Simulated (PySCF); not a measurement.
# C₂H₆BP: NMR shifts, electronic excitations and K edges in gas and solvents, part 2 of 2

PySCF 2.14.0. Atoms count from 0. The steps go on from the part before.

### 6 Ultraviolet spectrum: PBE0/def2-SVPD in acetonitrile

Job settings and geometry (Å):

```
{"job": {"kind": "uv", "xc": "PBE0", "basis": "def2-SVPD", "solvent": "acetonitrile", "nstates": 6, "ntriplets": 0}, "charge": 0, "multiplicity": 1}
C     -1.118947    -0.770870     0.012383
C     -0.791551     0.512672    -0.218478
B      0.609222     1.112555     0.051965
P      2.168172     0.065019     0.278060
H     -0.381264    -1.499233     0.369281
H     -2.139014    -1.148488    -0.117869
H     -1.596662     1.183262    -0.546449
H      0.728347     2.296908     0.273694
H      2.072108    -0.875508    -0.783626
H      3.150017     0.919117    -0.289264
```

Level: TDDFT PBE0/def2-SVPD, vertical, IEF-PCM acetonitrile (non-equilibrium linear response), core orbitals frozen in the response.

Log:

```text
coarse grid: 8608 points
cycle   1  E = -445.4723544971  dE =  1.037e-01  |g| = 2.517e-01  |ddm| = 3.885e+00
cycle   2  E = -445.4706675076  dE =  1.687e-03  |g| = 2.730e-01  |ddm| = 8.407e-01
cycle   3  E = -445.4926987724  dE = -2.203e-02  |g| = 4.426e-02  |ddm| = 3.545e-01
cycle   4  E = -445.4930873264  dE = -3.886e-04  |g| = 2.323e-02  |ddm| = 6.737e-02
cycle   5  E = -445.4932309214  dE = -1.436e-04  |g| = 3.770e-03  |ddm| = 2.985e-02
cycle   6  E = -445.4932357064  dE = -4.785e-06  |g| = 6.596e-04  |ddm| = 9.854e-03
final grid: 77784 points
cycle   7  E = -445.5466841848  dE = -1.781e-05  |g| = 5.443e-03  |ddm| = 6.423e-02
cycle   8  E = -445.5466825623  dE =  1.623e-06  |g| = 5.991e-03  |ddm| = 1.661e-02
cycle   9  E = -445.5466934986  dE = -1.094e-05  |g| = 2.162e-04  |ddm| = 8.542e-03
cycle  10  E = -445.5466935091  dE = -1.046e-08  |g| = 1.095e-04  |ddm| = 5.834e-04
cycle  11  E = -445.5466935119  dE = -2.805e-09  |g| = 5.009e-05  |ddm| = 1.701e-04
cycle  12  E = -445.5466935126  dE = -6.727e-10  |g| = 1.063e-05  |ddm| = 6.875e-05
converged SCF energy = -445.5466935126

Static polarisability (au): isotropic 98.842, principal 72.935 103.135 120.455

Singlet excitations
state   eV       nm        f      main configurations
  1   4.0823    303.7   0.13047   H->L 0.96
  2   5.4284    228.4   0.04627   H-3->L 0.58, H-1->L 0.26, H-2->L 0.14
  3   5.6010    221.4   0.05649   H-2->L 0.59, H-3->L 0.31
  4   5.7928    214.0   0.10651   H-1->L 0.61, H-2->L 0.23, H-3->L 0.09
  5   6.4227    193.0   0.01767   H->L+1 0.88
  6   6.6416    186.7   0.08165   H->L+2 0.78, H->L+3 0.11
```

Wall time 6.6 s (1 thread of Arm Neoverse V1, shared host); peak memory 0.59 GiB.

In short: HOMO -7.10 eV, LUMO -2.03 eV; lowest singlet 4.08 eV.

### 7 Excited states and response: PBE0/def2-SVPD in chloroform

Settings changed since step 6:

```diff
@@ -1,2 +1,2 @@
-{"job": {"kind": "uv", "xc": "PBE0", "basis": "def2-SVPD", "solvent": "acetonitrile", "nstates": 6, "ntriplets": 0}, "charge": 0, "multiplicity": 1}
+{"job": {"kind": "uv", "xc": "PBE0", "basis": "def2-SVPD", "solvent": "chloroform", "nstates": 6, "ntriplets": 0}, "charge": 0, "multiplicity": 1}
 C     -1.118947    -0.770870     0.012383
```

Level: TDDFT PBE0/def2-SVPD, vertical, IEF-PCM chloroform (non-equilibrium linear response), core orbitals frozen in the response.

Log:

```text
coarse grid: 8608 points
cycle   1  E = -445.4711698385  dE =  1.048e-01  |g| = 2.540e-01  |ddm| = 3.886e+00
cycle   2  E = -445.4681615723  dE =  3.008e-03  |g| = 2.818e-01  |ddm| = 8.378e-01
cycle   3  E = -445.4917266333  dE = -2.357e-02  |g| = 4.772e-02  |ddm| = 3.677e-01
cycle   4  E = -445.4921973773  dE = -4.707e-04  |g| = 2.385e-02  |ddm| = 7.200e-02
cycle   5  E = -445.4923491238  dE = -1.517e-04  |g| = 3.934e-03  |ddm| = 3.064e-02
cycle   6  E = -445.4923543697  dE = -5.246e-06  |g| = 6.429e-04  |ddm| = 1.002e-02
final grid: 77784 points
cycle   7  E = -445.5458059644  dE = -1.763e-05  |g| = 5.519e-03  |ddm| = 6.424e-02
cycle   8  E = -445.5458037822  dE =  2.182e-06  |g| = 6.180e-03  |ddm| = 1.692e-02
cycle   9  E = -445.5458155876  dE = -1.181e-05  |g| = 2.270e-04  |ddm| = 8.869e-03
cycle  10  E = -445.5458155984  dE = -1.074e-08  |g| = 1.312e-04  |ddm| = 5.918e-04
cycle  11  E = -445.5458156026  dE = -4.201e-09  |g| = 5.057e-05  |ddm| = 1.820e-04
cycle  12  E = -445.5458156033  dE = -7.113e-10  |g| = 9.338e-06  |ddm| = 7.429e-05
converged SCF energy = -445.5458156033

Static polarisability (au): isotropic 89.153, principal 64.634 92.185 110.642

Singlet excitations
state   eV       nm        f      main configurations
  1   4.0545    305.8   0.13604   H->L 0.96
  2   5.4413    227.9   0.05119   H-3->L 0.64, H-1->L 0.28
  3   5.5967    221.5   0.05922   H-2->L 0.70, H-3->L 0.19
  4   5.7850    214.3   0.10790   H-1->L 0.58, H-2->L 0.20, H-3->L 0.15
  5   6.3861    194.1   0.01784   H->L+1 0.87, H->L+2 0.09
  6   6.6063    187.7   0.08703   H->L+2 0.77, H->L+3 0.11
```

It took 6.6 s on 1 thread of Arm Neoverse V1, shared host; peak memory 0.59 GiB.

In short: HOMO -7.09 eV, LUMO -2.04 eV; lowest singlet 4.05 eV.

### 8 K-edge absorption: BHandHLYP/def2-SVPD+aug-pcX-1+pcseg-1

Settings changed since step 7:

```diff
@@ -1,2 +1,2 @@
-{"job": {"kind": "uv", "xc": "PBE0", "basis": "def2-SVPD", "solvent": "chloroform", "nstates": 6, "ntriplets": 0}, "charge": 0, "multiplicity": 1}
+{"job": {"kind": "xas", "xc": "BHandHLYP", "basis": {"default": "aug-pcX-1", "H": "pcseg-1", "P": "def2-SVPD"}}, "charge": 0, "multiplicity": 1}
 C     -1.118947    -0.770870     0.012383
```

Method: core-valence-separated TDA BHandHLYP/aug-pcX-1 H:pcseg-1 P:def2-SVPD, K edges, non-relativistic, gas phase.

Log:

```text
coarse grid: 8608 points
cycle   1  E = -445.7356555879  dE =  1.765e-01  |g| = 2.368e-01  |ddm| = 3.168e+00
cycle   2  E = -445.7491798876  dE = -1.352e-02  |g| = 1.628e-01  |ddm| = 5.202e-01
cycle   3  E = -445.7557796375  dE = -6.600e-03  |g| = 5.389e-02  |ddm| = 2.070e-01
cycle   4  E = -445.7564937550  dE = -7.141e-04  |g| = 2.094e-02  |ddm| = 6.256e-02
cycle   5  E = -445.7566095234  dE = -1.158e-04  |g| = 2.264e-03  |ddm| = 2.404e-02
cycle   6  E = -445.7566118264  dE = -2.303e-06  |g| = 8.343e-04  |ddm| = 4.664e-03
final grid: 77784 points
cycle   7  E = -445.8013264177  dE = -3.628e-05  |g| = 2.489e-03  |ddm| = 2.352e-02
cycle   8  E = -445.8013268180  dE = -4.003e-07  |g| = 1.989e-03  |ddm| = 4.541e-03
cycle   9  E = -445.8013278485  dE = -1.031e-06  |g| = 2.001e-04  |ddm| = 2.076e-03
cycle  10  E = -445.8013278558  dE = -7.320e-09  |g| = 1.436e-04  |ddm| = 3.247e-04
cycle  11  E = -445.8013278610  dE = -5.215e-09  |g| = 1.363e-05  |ddm| = 1.305e-04
cycle  12  E = -445.8013278611  dE = -1.102e-10  |g| = 4.426e-06  |ddm| = 3.513e-05
converged SCF energy = -445.8013278611

B K edge
   eV          f      from atoms
  185.619   0.08031   B2
  190.758   0.00846   B2
  191.030   0.00736   B2
  191.500   0.00186   B2
  191.725   0.00258   B2
  191.918   0.01906   B2
  191.947   0.01508   B2
  192.071   0.00538   B2

C K edge
   eV          f      from atoms
  281.715   0.06159   C0
  281.730   0.03781   C1
  284.422   0.02839   C1
  285.544   0.01474   C1
  286.133   0.00834   C0
  286.496   0.00254   C1
  286.731   0.02965   C0
  286.950   0.00410   C0 C1
  286.958   0.00123   C1 C0
  287.078   0.00272   C1
  287.277   0.00110   C1
  287.480   0.00277   C1
```

It took 5.1 s on 1 thread of Arm Neoverse V1, shared host; peak memory 0.62 GiB.

### 9 Comparing the runs: NMR shifts

Shifts (ppm) of some atoms, chosen among heavy atoms and hydrogens apart, means over like atoms, with basis size and wall time:

| run | C0 | C1 | H5 | H4 | H8 | B2 | P3 | functions | time |
| --- | --- | --- | --- | --- | --- | --- | --- | --- | --- |
| PBE0/pcSseg-1 in acetonitrile | 154.2 | 151.8 | 6.78 | 6.70 | 3.45 | 82.1 | 91.6 | 105 | 6.2 s |
| PBE0/pcSseg-1 in chloroform | 152.7 | 151.7 | 6.70 | 6.62 | 3.39 | 81.9 | 91.9 | 105 | 4.7 s |

The continuum's effect on the ground state:

| solvent | ε | polarisation energy (Eh) | μ (D) |
| --- | --- | --- | --- |
| chloroform | 4.71 | -0.0027 | 1.52 |
| acetonitrile | 35.69 | -0.0039 | 1.64 |

### 10 Run by run: electronic excitations

Excitations and ground-state properties, with basis size and wall time:

| run | lowest singlet (eV) | brightest (eV) | f | gap (eV) | α (Å³) | μ (D) | functions | time |
| --- | --- | --- | --- | --- | --- | --- | --- | --- |
| PBE0/def2-SVPD | 4.11 | 4.11 | 0.102 | 5.01 | 10.29 | 1.13 | 132 | 7.7 s |
| PBE0/def2-SVPD in acetonitrile | 4.08 | 4.08 | 0.130 | 5.07 | 14.65 | 1.55 | 132 | 6.6 s |
| PBE0/def2-SVPD in chloroform | 4.05 | 4.05 | 0.136 | 5.05 | 13.21 | 1.42 | 132 | 6.6 s |

The continuum's effect on the ground state:

| solvent | ε | polarisation energy (Eh) | μ (D) |
| --- | --- | --- | --- |
| chloroform | 4.71 | -0.0024 | 1.42 |
| acetonitrile | 35.69 | -0.0035 | 1.55 |

### 11 Summary of results

What follows sums up all 2 parts.

```
                                                                            quantity                                                  value
                                                                         point group                                                     C1
                                                rotational constants (main isotopes)                                  14.43, 3.15, 2.64 GHz
                                ¹³C shifts against TMS (PBE0/pcSseg-1, acetonitrile)                                       154.2, 151.8 ppm
¹H shifts against TMS (PBE0/pcSseg-1, acetonitrile, means over atoms taken as alike)                       7.90, 7.39, 6.78, 6.70, 3.45 ppm
                           ¹¹B shifts against BF3·OEt2 (PBE0/pcSseg-1, acetonitrile)                                               82.1 ppm
                                ³¹P shifts against PH3 (PBE0/pcSseg-1, acetonitrile)                                               91.6 ppm
                                                     lowest singlet (PBE0/def2-SVPD)                            4.11 eV (302 nm), f = 0.102
                                                                            B K edge  first line 185.62 eV, strongest 185.62 eV (f = 0.080)
                                                                            C K edge  first line 281.71 eV, strongest 281.71 eV (f = 0.062)
                                                            range of the shift of C0                                     152.7 to 154.2 ppm
                                                         range of the lowest singlet                                        4.05 to 4.11 eV
```

The optimisation took 5 steps and gained 0.192 eV; among the close pairs (by a distance rule), P3–H9 changed most, from 1.348 to 1.420 Å. No frequency check was run at this level, so the end point may be a saddle. The most deshielded carbon is C0 (terminal =CH2 carbon), at 154.2 ppm: the olefinic region. At PBE0/pcSseg-1: The largest span, 267 ppm, is at C1, where the paramagnetic term is -223 ppm. The first singlet state (HOMO→LUMO 0.95) lies at 4.11 eV and is bright. At the B edge the strongest single line lifts a 1s electron of B2 into LUMO (weight 0.83), and it is the first line. At the C edge the strongest single line lifts a 1s electron of C0 into LUMO (weight 0.74), and it is the first line. Absolute edge energies from this method are off by several eV; spacings are better. In ppm, C0 moves most: its shift spreads over 1.5 ppm, from 152.7 (PBE0/pcSseg-1 in chloroform) to 154.2 (PBE0/pcSseg-1 in acetonitrile). The continuum holds electrostatics alone: no hydrogen bonds to the solvent, and the gas-phase geometry is kept. The lowest singlet runs from 4.05 eV (PBE0/def2-SVPD in chloroform) to 4.11 eV (PBE0/def2-SVPD), while the orbital gap spans 5.01 to 5.07 eV. The lowest state need not be the same one in every run.
